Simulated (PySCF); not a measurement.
# C₆H₈O: runs on many settings

Aim: see how C₆H₈O (`C=C=C=C(C)CO`) answers to the choice of functional, basis, grid and SCF options.

Computed with PySCF 2.14.0, with density-fitted response routines of our own, on a single molecule in the gas phase. Atoms count from 0, in the outputs and in this text.

### Step 1. Starting geometry

15 atoms, charge 0, multiplicity 1; geometry from: GFN2-xTB.

Bonds of the start (Å): C0–C1 1.31, C1–C2 1.26, C2–C3 1.31, C3–C4 1.50, C3–C5 1.51, C5–O6 1.41, C0–H7 1.08, C0–H8 1.08, C4–H9 1.09, C4–H10 1.09, C4–H11 1.09, C5–H12 1.10, C5–H13 1.09, O6–H14 0.96.

### Step 2. TDDFT and polarisability: KT2/def2-SVPD

What the job is given:

```
{"job": {"kind": "uv", "xc": "KT2", "basis": "def2-SVPD", "nstates": 6, "ntriplets": 2, "tda": true}, "charge": 0, "multiplicity": 1}
C      3.264376    -0.642906    -0.398959
C      1.974906    -0.469520    -0.266396
C      0.733926    -0.299942    -0.149352
C     -0.560481    -0.120923    -0.004445
C     -1.551748    -0.395562    -1.091538
C     -1.128227     0.440196     1.279445
O     -1.658546     1.738644     1.099581
H      3.947280    -0.421546     0.405550
H      3.690920    -1.015914    -1.316298
H     -2.225995     0.454827    -1.189745
H     -1.055576    -0.581380    -2.040555
H     -2.152300    -1.268304    -0.831144
H     -0.360581     0.440743     2.065757
H     -1.973595    -0.171151     1.609337
H     -0.948774     2.320727     0.806849
```

With the program's defaults for keys left out, this is: TDA KT2/def2-SVPD, vertical, gas phase, core orbitals frozen in the response.

The run is started by

```console
$ OMP_NUM_THREADS=1 python probes_run.py task.json out
```

One launch serves the whole session: the jobs run in the order shown.

Log:

```text
coarse grid: 12568 points
cycle   1  E = -313.4214744904  dE =  7.992e-01  |g| = 7.558e-01  |ddm| = 1.804e+01
cycle   2  E = -313.0899409235  dE =  3.315e-01  |g| = 1.461e+00  |ddm| = 4.315e+00
cycle   3  E = -313.5388061637  dE = -4.489e-01  |g| = 2.190e-01  |ddm| = 2.504e+00
cycle   4  E = -313.5505416798  dE = -1.174e-02  |g| = 5.977e-02  |ddm| = 6.344e-01
cycle   5  E = -313.5510082320  dE = -4.666e-04  |g| = 4.478e-02  |ddm| = 2.513e-01
cycle   6  E = -313.5515188780  dE = -5.106e-04  |g| = 1.475e-02  |ddm| = 1.380e-01
cycle   7  E = -313.5515691258  dE = -5.025e-05  |g| = 8.327e-03  |ddm| = 3.595e-02
cycle   8  E = -313.5515899301  dE = -2.080e-05  |g| = 1.211e-03  |ddm| = 1.747e-02
cycle   9  E = -313.5515902551  dE = -3.250e-07  |g| = 6.216e-04  |ddm| = 4.393e-03
final grid: 121432 points
cycle  10  E = -313.5870621136  dE = -1.255e-04  |g| = 1.505e-02  |ddm| = 9.242e-01
cycle  11  E = -313.5870047304  dE =  5.738e-05  |g| = 2.119e-02  |ddm| = 1.447e-01
cycle  12  E = -313.5871056557  dE = -1.009e-04  |g| = 6.976e-03  |ddm| = 5.937e-02
cycle  13  E = -313.5871207596  dE = -1.510e-05  |g| = 1.680e-03  |ddm| = 1.292e-02
cycle  14  E = -313.5871214685  dE = -7.089e-07  |g| = 4.889e-04  |ddm| = 3.868e-03
cycle  15  E = -313.5871215323  dE = -6.387e-08  |g| = 6.527e-05  |ddm| = 1.918e-03
cycle  16  E = -313.5871215328  dE = -4.801e-10  |g| = 4.840e-05  |ddm| = 2.707e-04
cycle  17  E = -313.5871215334  dE = -5.971e-10  |g| = 9.161e-06  |ddm| = 1.327e-04
converged SCF energy = -313.5871215334

Static polarisability (au): isotropic 95.301, principal 59.087 70.573 156.242

Singlet excitations
state   eV       nm        f      main configurations
  1   3.9912    310.6   0.00210   H-1->L 0.97
  2   4.6528    266.5   0.01647   H-2->L 0.97
  3   5.3509    231.7   0.45510   H->L 0.59, H->L+2 0.12, H-1->L+1 0.11
  4   5.5744    222.4   0.02893   H->L+1 0.88
  5   5.7281    216.4   0.05422   H->L+2 0.80, H->L 0.09
  6   6.0681    204.3   0.01596   H-1->L+2 0.98

Triplet excitations (Tamm-Dancoff, eV): 2.7189 3.7003
```

Wall time 68 s (1 thread of Arm Neoverse N1, shared host); peak memory 0.62 GiB.

The orbitals next to the gap, with their largest atomic shares:

```tsv
orbital	eV	atoms
HOMO−3	-8.36	O6 32 %, C1 15 %, C2 14 %
HOMO−2	-6.92	O6 56 %, C5 11 %, C2 8 %
HOMO−1	-6.21	C1 29 %, C2 27 %, O6 10 %
HOMO	-5.81	C0 26 %, C3 22 %, C2 16 %
LUMO	-2.31	C0 25 %, C3 22 %, C1 17 %
LUMO+1	-0.32	C1 27 %, C2 25 %, C0 12 %
LUMO+2	-0.16	O6 17 %, H14 12 %, C2 11 %
```

With each of the 6 states as a Gaussian band of 0.4 eV half-width at 1/e, the curve within the window shown has maxima at 231 nm (ε 20,000) L/(mol cm). Beyond the last state computed it falls off for lack of states. The curve at chosen wavelengths:

| nm | ε (L/mol/cm) |
| --- | --- |
| 195 | 589 |
| 202 | 1856 |
| 209 | 4836 |
| 215 | 9446 |
| 222 | 16079 |
| 229 | 20159 |
| 236 | 18775 |
| 243 | 13454 |
| 249 | 8533 |
| 256 | 4401 |
| 263 | 2195 |
| 270 | 1195 |
| 277 | 737 |
| 283 | 514 |
| 290 | 344 |
| 297 | 235 |
| 304 | 169 |
| 311 | 128 |
| 317 | 104 |
| 324 | 82 |
| 331 | 63 |
| 338 | 47 |
| 345 | 33 |
| 351 | 23 |
| 358 | 15 |
| 365 | 10 |

Leading natural transition orbitals of singlet state 3: the hole lies on C0, C3 about 24 % each; C2 17 %; C1 9 %; the particle on 4 C atoms about 13 % each; H14 13 %; H7, H8 about 6 % each.

Leading natural transition orbitals of singlet state 1: the hole lies on C1, C2 about 30 % each; O6 11 %; the particle on C0, C3 about 24 % each; C1, C2 about 14 % each.

Further results of this job:

```tsv
property	computed
dipole moment (D)	0.88
polarisability (Å³)	14.12
HOMO–LUMO gap (eV)	3.50
−ε(HOMO) (eV)	5.81
```

The fields below are evaluated on a grid from the run's orbitals.

Frontier orbitals at KT2/def2-SVPD, with the share of their density that lies nearest to each atom:

```tsv
orbital	energy (eV)	lies on
HOMO	-5.81	C0, C3 about 26 % each; C2 16 %; C1 10 %
LUMO	-2.31	C0, C3 about 24 % each; C1, C2 about 14 % each
```

ELF in a plane through or near 7 of the atoms.

Ten even steps from ' ' (0.00) to '@' (1.00):
```
                                                        
                                                        
                                                        
                                                        
                            --..    ::::                
          ::..              **==....==++::              
      ..##@@@@==    ....    ++##++++**++--              
      --@@@@@@##  ::++==::  ::++==##**==::              
      ..##@@@@##++**##%%**====##**==--....              
        ::##::::%%..==##::##++##%%::..                  
      ..**@@**::%%::==++--##::::**..                    
      ++@@@@@@**++**%%%%++**++%%%%==++--                
      ==@@@@@@--  ==****--  ==++**++##++..              
        **%%**    ..--::    ##%%--++**--                
                          ==@@@@%%--::                  
                          ++@@@@##..                    
                            ++++::                      
                                                        
                                                        
                                                        
```
The map spans 13.1 Å across and 9.7 Å up, centred on the molecule. Atoms in the plane (x, y in Å): C0 (-3.4, 0.1), C1 (-2.0, 0.0), C2 (-0.8, -0.1), C3 (0.5, -0.2), C4 (1.3, -1.5), H7 (-3.9, 1.0), H8 (-4.0, -0.8).

log10 of the density (e/Å³) in the same plane.

Values, 10 rows by 14 columns:
```
-4.0 -4.0 -4.0 -4.0 -4.0 -4.0 -4.0 -4.0 -4.0 -4.0 -4.0 -4.0 -4.0 -4.0
-4.0 -4.0 -4.0 -4.0 -4.0 -4.0 -4.0 -3.4 -3.3 -3.2 -3.5 -4.0 -4.0 -4.0
-4.0 -4.0 -3.3 -3.0 -3.4 -3.4 -2.8 -1.9 -1.7 -1.6 -2.3 -3.4 -4.0 -4.0
-4.0 -3.1 -1.7 -1.1 -1.8 -1.8 -1.8 -0.9 -0.3 -0.1 -1.3 -2.8 -4.0 -4.0
-4.0 -2.6 -1.0  0.2 -0.2 -0.2 -0.4 -0.4  0.1 -0.3 -1.5 -2.9 -4.0 -4.0
-4.0 -2.5 -0.9  0.3  0.2  0.4  1.2  0.6  0.0 -1.2 -2.2 -3.3 -4.0 -4.0
-4.0 -2.7 -1.3 -0.7 -1.3 -1.0 -1.0 -0.4  1.2 -0.2 -1.8 -3.2 -4.0 -4.0
-4.0 -3.8 -2.9 -2.6 -2.8 -2.5 -2.0 -0.4 -0.2 -1.0 -2.3 -3.5 -4.0 -4.0
-4.0 -4.0 -4.0 -4.0 -4.0 -4.0 -2.9 -1.9 -1.8 -2.5 -3.4 -4.0 -4.0 -4.0
-4.0 -4.0 -4.0 -4.0 -4.0 -4.0 -4.0 -3.6 -3.6 -4.0 -4.0 -4.0 -4.0 -4.0
```
The map spans 13.1 Å across and 9.7 Å up, centred on the molecule. Atoms in the plane (x, y in Å): C0 (-3.4, 0.1), C1 (-2.0, 0.0), C2 (-0.8, -0.1), C3 (0.5, -0.2), C4 (1.3, -1.5), H7 (-3.9, 1.0), H8 (-4.0, -0.8).

On the surface of density 0.002 e/bohr³ the electrostatic potential runs from -1.28 V near O6 to 1.83 V near H14.

### Step 3. Nuclear shieldings: PBE0/6-311G**

Same as in step 2 but for these lines:

```diff
@@ -1,2 +1,2 @@
-{"job": {"kind": "uv", "xc": "KT2", "basis": "def2-SVPD", "nstates": 6, "ntriplets": 2, "tda": true}, "charge": 0, "multiplicity": 1}
+{"job": {"kind": "nmr", "xc": "PBE0", "basis": "6-311G**", "pop": false}, "charge": 0, "multiplicity": 1}
 C      3.264376    -0.642906    -0.398959
```

With the program's defaults for keys left out, this is: GIAO PBE0/6-311G** NMR shielding, non-relativistic, gas phase.

Log:

```text
coarse grid: 12568 points
cycle   1  E = -308.2015375574  dE =  9.863e-01  |g| = 6.563e-01  |ddm| = 3.448e+00
cycle   2  E = -308.1403894994  dE =  6.115e-02  |g| = 8.968e-01  |ddm| = 1.607e+00
cycle   3  E = -308.2855669574  dE = -1.452e-01  |g| = 1.069e-01  |ddm| = 1.071e+00
cycle   4  E = -308.2875905487  dE = -2.024e-03  |g| = 5.013e-02  |ddm| = 1.319e-01
cycle   5  E = -308.2880758812  dE = -4.853e-04  |g| = 2.901e-02  |ddm| = 6.151e-02
cycle   6  E = -308.2883154967  dE = -2.396e-04  |g| = 3.165e-03  |ddm| = 2.538e-02
cycle   7  E = -308.2883176545  dE = -2.158e-06  |g| = 1.016e-03  |ddm| = 3.515e-03
final grid: 121432 points
cycle   8  E = -308.2860535951  dE = -3.749e-05  |g| = 9.036e-03  |ddm| = 6.865e-02
cycle   9  E = -308.2860437623  dE =  9.833e-06  |g| = 1.161e-02  |ddm| = 1.761e-02
cycle  10  E = -308.2860699549  dE = -2.619e-05  |g| = 1.658e-03  |ddm| = 1.016e-02
cycle  11  E = -308.2860705169  dE = -5.620e-07  |g| = 4.250e-04  |ddm| = 1.503e-03
cycle  12  E = -308.2860705487  dE = -3.188e-08  |g| = 2.568e-04  |ddm| = 5.418e-04
cycle  13  E = -308.2860705675  dE = -1.877e-08  |g| = 3.021e-05  |ddm| = 2.441e-04
cycle  14  E = -308.2860705677  dE = -1.954e-10  |g| = 1.250e-05  |ddm| = 2.785e-05
converged SCF energy = -308.2860705677

GIAO shielding tensors (ppm)
atom      isotropic    diamagn.    paramagn.     s11        s22        s33       span
  0 C       95.640     256.802    -161.163     26.199     84.939    175.781    149.582
  1 C       10.436     268.459    -258.023    -24.397     25.830     29.875     54.272
  2 C       19.485     251.206    -231.722      1.597     12.348     44.510     42.913
  3 C       58.171     265.208    -207.037     -6.111     21.859    158.764    164.876
  4 C      167.621     243.884     -76.264    149.902    164.187    188.773     38.871
  5 C      118.756     244.583    -125.827     95.029    117.076    144.163     49.134
  6 O      290.912     384.209     -93.297    247.219    291.033    334.483     87.264
  7 H       26.752      30.806      -4.054     25.005     25.757     29.494      4.489
  8 H       26.746      30.424      -3.678     24.977     25.817     29.445      4.468
  9 H       29.345      29.181       0.164     25.121     29.400     33.515      8.394
 10 H       30.052      29.918       0.134     25.936     29.182     35.040      9.104
 11 H       30.088      28.970       1.117     26.649     27.770     35.844      9.196
 12 H       27.508      30.850      -3.342     23.154     27.771     31.600      8.446
 13 H       27.819      29.582      -1.763     24.722     27.348     31.386      6.664
 14 H       32.033      32.344      -0.310     24.371     29.402     42.326     17.955
```

Wall time 43 s (1 thread of Arm Neoverse N1, shared host); peak memory 0.86 GiB.

The references, computed at this level on geometries of the same kind, shield at (ppm): 1H TMS 32.08, 13C TMS 190.4, 17O H2O 343.3. Their shielding less the atom's gives the shift. The references are single molecules in the gas phase, so shifts against H2O, NH3, PH3, H3PO4 or CFCl3 are not on the usual liquid scales and can be off by tens of ppm. Atoms listed in one row are averaged.

```tsv
atoms	environment	σ (ppm)	δ (ppm)
C1	inner carbon of a cumulene	10.4	179.9
C2	inner carbon of a cumulene	19.5	170.9
C3	terminal carbon of a cumulated C=C=C unit	58.2	132.2
C0	terminal carbon of a cumulated C=C=C unit	95.6	94.7
C5	allylic sp3 CH2 bonded to O	118.8	71.6
C4	allylic methyl carbon	167.6	22.8
H7, H8	hydrogen on a terminal carbon of a cumulated C=C=C unit	26.75	5.33
H12, H13	hydrogen on an allylic sp3 CH2 bonded to O	27.66	4.42
H9, H10, H11	hydrogen on an allylic methyl carbon	29.83	2.25
H14	hydrogen on an alcohol oxygen	32.03	0.05
O6	alcohol oxygen	290.9	52.4
```

### Step 4. J couplings: PBE0/aug-cc-pVDZ

Same as in step 3 but for these lines:

```diff
@@ -1,2 +1,2 @@
-{"job": {"kind": "nmr", "xc": "PBE0", "basis": "6-311G**", "pop": false}, "charge": 0, "multiplicity": 1}
+{"job": {"kind": "j", "xc": "PBE0", "basis": "aug-cc-pVDZ", "grid": 0, "scf": {"max_cycle": 60}}, "charge": 0, "multiplicity": 1}
 C      3.264376    -0.642906    -0.398959
```

Level: PBE0/aug-cc-pVDZ indirect spin-spin coupling, non-relativistic, gas phase.

Log:

```text
final grid: 12568 points
cycle   1  E = -308.1581905885  dE =  1.002e+00  |g| = 6.108e-01  |ddm| = 1.597e+01
cycle   2  E = -308.0859962976  dE =  7.219e-02  |g| = 8.808e-01  |ddm| = 3.759e+00
cycle   3  E = -308.2359800423  dE = -1.500e-01  |g| = 1.029e-01  |ddm| = 1.667e+00
cycle   4  E = -308.2381521946  dE = -2.172e-03  |g| = 3.783e-02  |ddm| = 4.176e-01
cycle   5  E = -308.2383798864  dE = -2.277e-04  |g| = 2.585e-02  |ddm| = 1.576e-01
cycle   6  E = -308.2385764363  dE = -1.965e-04  |g| = 3.609e-03  |ddm| = 6.827e-02
cycle   7  E = -308.2385795490  dE = -3.113e-06  |g| = 1.223e-03  |ddm| = 1.381e-02
cycle   8  E = -308.2385799047  dE = -3.557e-07  |g| = 3.307e-04  |ddm| = 4.324e-03
cycle   9  E = -308.2385799284  dE = -2.367e-08  |g| = 1.275e-04  |ddm| = 1.356e-03
cycle  10  E = -308.2385799328  dE = -4.425e-09  |g| = 3.090e-05  |ddm| = 4.695e-04
cycle  11  E = -308.2385799330  dE = -2.046e-10  |g| = 1.658e-05  |ddm| = 1.134e-04
converged SCF energy = -308.2385799330

Indirect spin-spin couplings (Hz)
  i      j    bonds     total        FC       PSO       DSO        SD
  0 C    1 C    1    131.494   138.057    -6.714     0.151         -
  0 C    2 C    2    -10.312    -9.333    -0.832    -0.146         -
  0 C    3 C    3     16.469    15.954     0.595    -0.079         -
  0 C    4 C    4     -5.085    -5.053     0.016    -0.048         -
  0 C    5 C    4     -5.041    -5.038     0.037    -0.039         -
  0 C    6 O    5     -1.643    -1.668     0.002     0.022         -
  0 C    7 H    1    183.064   182.060     0.430     0.574         -
  0 C    8 H    1    183.459   182.463     0.424     0.573         -
  0 C    9 H    5      4.863     4.953     0.134    -0.223         -
  0 C   10 H    5      0.454     0.504     0.043    -0.093         -
  0 C   11 H    5      7.200     7.274     0.125    -0.199         -
  0 C   12 H    5      0.203     0.242     0.030    -0.069         -
  0 C   13 H    5      2.813     2.889     0.145    -0.221         -
  0 C   14 H    6     -0.365    -0.330     0.007    -0.042         -
  1 C    2 C    1    175.365   180.019    -4.859     0.205         -
  1 C    3 C    2     -3.499    -2.692    -0.696    -0.110         -
  1 C    4 C    3      7.095     7.159    -0.011    -0.053         -
  1 C    5 C    3      7.248     7.225     0.058    -0.035         -
  1 C    6 O    4      1.704     1.651     0.029     0.025         -
  1 C    7 H    2    -10.323    -8.787    -1.030    -0.506         -
  1 C    8 H    2    -10.396    -8.857    -1.031    -0.508         -
  1 C    9 H    4     -4.718    -4.610     0.180    -0.288         -
  1 C   10 H    4     -0.532    -0.499    -0.007    -0.026         -
  1 C   11 H    4     -7.196    -7.121     0.168    -0.243         -
  1 C   12 H    4     -0.390    -0.391    -0.024     0.025         -
  1 C   13 H    4     -2.495    -2.416     0.201    -0.280         -
  1 C   14 H    5      0.310     0.343    -0.045     0.012         -
  2 C    3 C    1    165.599   171.948    -6.608     0.258         -
  2 C    4 C    2     -2.169    -1.958    -0.196    -0.016         -
  2 C    5 C    2     -1.244    -1.134    -0.125     0.015         -
  2 C    6 O    3     -2.133    -2.009    -0.148     0.024         -
  2 C    7 H    3     13.171    13.291     0.290    -0.410         -
  2 C    8 H    3     13.034    13.154     0.287    -0.407         -
  2 C    9 H    3      8.703     8.873     0.180    -0.350         -
  2 C   10 H    3      3.355     3.459    -0.248     0.145         -
  2 C   11 H    3      9.787     9.962     0.091    -0.267         -
  2 C   12 H    3      2.603     2.623    -0.228     0.208         -
  2 C   13 H    3      6.471     6.631     0.178    -0.338         -
  2 C   14 H    4     -0.423    -0.455    -0.072     0.104         -
  3 C    4 C    1     76.058    76.994    -1.167     0.231         -
  3 C    5 C    1     83.475    84.189    -0.990     0.275         -
  3 C    6 O    2      1.155     0.528     0.635    -0.008         -
  3 C    7 H    4     -8.933    -8.923     0.230    -0.240         -
  3 C    8 H    4     -8.933    -8.914     0.222    -0.241         -
  3 C    9 H    2    -11.529   -11.451    -0.065    -0.014         -
  3 C   10 H    2     -4.815    -4.520    -0.202    -0.093         -
  3 C   11 H    2    -12.381   -12.392     0.046    -0.035         -
  3 C   12 H    2     -2.459    -2.208    -0.226    -0.025         -
  3 C   13 H    2     -8.022    -7.966    -0.067     0.011         -
  3 C   14 H    3      1.157     1.068    -0.018     0.106         -
  4 C    5 C    2     -0.960    -0.879    -0.091     0.010         -
  4 C    6 O    3     -0.606    -0.685     0.076     0.003         -
  4 C    7 H    5      4.471     4.550     0.132    -0.210         -
  4 C    8 H    5      4.768     4.797     0.087    -0.116         -
  4 C    9 H    1    145.733   144.149     0.856     0.729         -
  4 C   10 H    1    137.368   135.813     0.860     0.695         -
  4 C   11 H    1    148.108   146.430     0.969     0.709         -
  4 C   12 H    3      4.982     5.150     0.277    -0.445         -
  4 C   13 H    3      2.724     2.665     0.008     0.050         -
  4 C   14 H    4     -0.180    -0.121     0.110    -0.168         -
  5 C    6 O    1      8.359     9.365    -0.896    -0.110         -
  5 C    7 H    5      5.181     5.207     0.057    -0.083         -
  5 C    8 H    5      4.782     4.842     0.126    -0.187         -
  5 C    9 H    3      3.268     3.294    -0.114     0.087         -
  5 C   10 H    3      6.736     6.884     0.256    -0.404         -
  5 C   11 H    3      2.709     2.729    -0.008    -0.013         -
  5 C   12 H    1    141.048   140.072    -0.027     1.003         -
  5 C   13 H    1    146.080   145.096    -0.028     1.011         -
  5 C   14 H    2     -3.267    -3.253     0.502    -0.516         -
  6 O    7 H    6      0.886     0.862    -0.039     0.063         -
  6 O    8 H    6      0.898     0.860    -0.055     0.092         -
  6 O    9 H    4      0.550     0.547     0.146    -0.143         -
  6 O   11 H    4      0.997     0.963    -0.073     0.106         -
  6 O   12 H    2     -1.180    -0.858    -0.491     0.168         -
  6 O   13 H    2     -6.866    -6.180    -0.776     0.090         -
  6 O   14 H    1    -88.301   -77.869   -10.054    -0.378         -
  7 H    8 H    2    -11.272   -10.533     2.964    -3.703         -
  7 H    9 H    6     -2.727    -2.484     0.592    -0.835         -
  7 H   10 H    6     -0.584    -0.355     0.499    -0.728         -
  7 H   11 H    6     -4.051    -3.820     0.565    -0.797         -
  7 H   12 H    6     -0.209    -0.236    -0.108     0.136         -
  7 H   13 H    6     -1.403    -1.209     0.473    -0.667         -
  7 H   14 H    7      0.212     0.227     0.011    -0.025         -
  8 H    9 H    6     -2.640    -2.442     0.482    -0.679         -
  8 H   10 H    6     -0.344    -0.343    -0.026     0.025         -
  8 H   11 H    6     -3.980    -3.816     0.403    -0.567         -
  8 H   12 H    6     -0.462    -0.244     0.471    -0.689         -
  8 H   13 H    6     -1.502    -1.261     0.594    -0.834         -
  9 H   10 H    2    -12.977   -12.472     2.075    -2.579         -
  9 H   11 H    2    -18.473   -18.061     1.974    -2.385         -
  9 H   12 H    4     -0.735    -0.217     1.247    -1.765         -
  9 H   13 H    4     -1.299    -1.356    -0.049     0.106         -
 10 H   11 H    2    -14.026   -13.551     2.098    -2.573         -
 10 H   12 H    4      1.086     1.583     1.269    -1.766         -
 10 H   13 H    4     -0.527    -0.095     1.175    -1.606         -
 10 H   14 H    5     -0.196     0.045     0.598    -0.839         -
 11 H   12 H    4     -0.627    -0.238     0.986    -1.375         -
 11 H   13 H    4     -1.567    -1.896    -0.762     1.091         -
 11 H   14 H    5     -0.299     0.150     1.205    -1.654         -
 12 H   13 H    2    -12.000   -11.511     1.552    -2.041         -
 12 H   14 H    3      1.021     1.197     0.715    -0.891         -
 13 H   14 H    3     11.402    12.561     3.375    -4.534         -
```

Wall time 52 s (1 thread of Arm Neoverse N1, shared host); peak memory 0.95 GiB.

A normal end doesn't make this result sound: the state lies near a triplet instability (lowest triplet Hessian root 0.044 Eh), which can inflate the couplings, so they are set aside; grid level 0 is too coarse. Its HOMO lies at -6.73 eV, against -6.68 eV in step 3 (PBE0/6-311G**), a different level, so the two don't compare directly.

(Continued in part 2 of 2.)
